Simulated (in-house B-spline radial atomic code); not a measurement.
# Te⁴¹⁺: parity violation, electron EDM and field shifts

How strongly does Te⁴¹⁺ (core [He] 2s2 2p6) respond to a weak charge, an electron EDM and a larger nucleus? Each constant is a sum over states, at Dirac-Hartree-Fock, with RPA, and on Brueckner orbitals.

The numbers are computed with an in-house B-spline radial atomic code, version 1 (Dirac-Hartree-Fock, RPA and Brueckner orbitals, sums over states, B-spline basis), except any that are marked as measured or tabulated.

## (1) The atom as given

| Item | Value |
| --- | --- |
| element | tellurium (Z = 52) |
| charge | +41 |
| closed core | [He] 2s2 2p6 |
| nucleus | mass number 130, rms radius 4.742 fm |

## (2) The run and its levels

Settings:

```ini
basis_form = 2
Z = 52
core_configuration = [He] 2s2 2p6
rms_radius = 4.7423
mass_number = 130
speed_of_light = 137.035999084
box_radius = 1.667
lmax = 6
intervals = 55
virtual_cutoff = 5408.0
```

Command:

```
$ python run_mb.py task.json out
```

The settings stand in task.json.

Results of the run (chosen fields of its result record, rounded):

```text
{
  "status": "converged",
  "levels_used [hartree]": {
    "3s1/2": [-111.8207, -111.8514],
    "4s1/2": [-60.7857, -60.79606],
    "5s1/2": [-38.10365, -38.10853],
    "3p1/2": [-108.3209, -108.3601],
    "4p1/2": [-59.34125, -59.35433],
    "5p1/2": [-37.37685, -37.38302],
    "3p3/2": [-105.6314, -105.6676],
    "4p3/2": [-58.2482, -58.26057],
    "5p3/2": [-36.82007, -36.82597],
    "3d3/2": [-101.1614, -101.2042],
    "4d3/2": [-56.55764, -56.56975],
    "5d3/2": [-36.0018, -36.0073],
    "3d5/2": [-100.5495, -100.5897],
    "4d5/2": [-56.29281, -56.30415],
    "5d5/2": [-35.86339, -35.86855]
  },
  "lowest_core_excitation [hartree]": 142.646
}
```

It took 9.7 s on 1 thread of Intel Xeon Platinum 8259CL at 2.50GHz (Skylake/Cascade Lake), shared host; peak memory 0.17 GiB.

Valence levels (eV):

```csv
state,DHF,Brueckner,shift
3s1/2,-3042.80,-3043.63,-0.834
4s1/2,-1654.06,-1654.34,-0.282
5s1/2,-1036.85,-1036.99,-0.133
3p1/2,-2947.56,-2948.63,-1.07
4p1/2,-1614.76,-1615.11,-0.356
5p1/2,-1017.08,-1017.24,-0.168
3p3/2,-2874.38,-2875.36,-0.985
4p3/2,-1585.01,-1585.35,-0.336
5p3/2,-1001.93,-1002.09,-0.160
```

## (3) Weak-charge mixing

The record's fields for this part:

```text
{
  "pnc": [
    ["4s1/2", "3s1/2", 0.0026549, 0.0026807, 0.0026856],
    ["3d3/2", "3s1/2", 0.012884, 0.013123, 0.013168],
    ["4p1/2", "3p1/2", 0.0026684, 0.0027188, 0.0027305],
    ["3p3/2", "3p1/2", 0.015475, 0.015726, 0.015781],
    ["5s1/2", "3s1/2", 0.0011651, 0.0011677, 0.0011693]
  ]
}
```

Size of E1 per unit weak charge (10⁻¹¹ e bohr):

```csv
pair of states,DHF,RPA,Brueckner + RPA
4s1/2 – 3s1/2,0.002655,0.002681,0.002686
3d3/2 – 3s1/2,0.01288,0.01312,0.01317
4p1/2 – 3p1/2,0.002668,0.002719,0.002730
3p3/2 – 3p1/2,0.01547,0.01573,0.01578
5s1/2 – 3s1/2,0.001165,0.001168,0.001169
```

## (4) T-violating constants

In the record:

```text
{
  "edm": [
    ["3s1/2", 44.237, 45.057, 45.22, -0.21101, -0.21486, -0.21563],
    ["4s1/2", 83.967, 85.93, 86.16, -0.40129, -0.41047, -0.41156],
    ["3p1/2", -45.869, -46.711, -46.874, 0.21879, 0.22274, 0.22351],
    ["4p1/2", -86.153, -88.165, -88.396, 0.41174, 0.42115, 0.42224]
  ]
}
```

Enhancement factor of the electron EDM:

```csv
state,DHF,RPA,Brueckner + RPA
3s1/2,44.24,45.06,45.22
4s1/2,83.97,85.93,86.16
3p1/2,-45.87,-46.71,-46.87
4p1/2,-86.15,-88.17,-88.40
```

## (5) Response to the nuclear radius

In the record:

```text
{
  "field_shift [state, GHz/fm^2 (three levels)]": [
    ["3s1/2", 772.13, 762.74, 763.78],
    ["4s1/2", 311.59, 307.27, 307.55],
    ["3p1/2", 23.437, -8.5944, -8.598],
    ["4p1/2", 9.9524, -2.3994, -2.3974],
    ["3p3/2", 0.0012078, -28.15, -28.183],
    ["4p3/2", 0.00052078, -11.023, -11.03],
    ["3d3/2", 2.7757e-06, -17.683, -17.7],
    ["4d3/2", 1.5955e-06, -6.4339, -6.4353],
    ["3d5/2", 3.8355e-07, -16.731, -16.746],
    ["4d5/2", 2.0634e-07, -6.1279, -6.1292]
  ]
}
```

Field-shift constants (GHz/fm²):

```csv
state,DHF,RPA,Brueckner + RPA
3s1/2,772.1,762.7,763.8
4s1/2,311.6,307.3,307.6
3p1/2,23.44,-8.594,-8.598
4p1/2,9.952,-2.399,-2.397
3p3/2,0.001208,-28.15,-28.18
4p3/2,0.0005208,-11.02,-11.03
3d3/2,2.776e-06,-17.68,-17.70
4d3/2,1.596e-06,-6.434,-6.435
```

## (6) What came out

| quantity | value |
| --- | --- |
| E1 (4s1/2 – 3s1/2) per unit weak charge | 0.002686 × 10⁻¹¹ e bohr |
| EDM enhancement, 3s1/2 | 45.22 |
| atomic EDM per C_SP and nucleon, 3s1/2 | -0.2156 × 10⁻²⁰ e cm |
| field shift, 3s1/2 | 763.8 GHz/fm² |

What this shows: The 4s1/2 – 3s1/2 amplitude changes by +0.97 % from DHF to RPA and by +0.18 % more on Brueckner orbitals. The EDM enhancement of 3s1/2 is 45.2, so in that state the EDM exceeds the electron's own. These effects come from s and p1/2 electrons at the nucleus and grow steeply with Z. 3p3/2 has no density at the nucleus, so its DHF field shift is near zero; the RPA value, -28.1 GHz/fm², comes from the core's response and has the opposite sign to that of the s states. Breit, QED, the neutron skin and higher orders are left out.
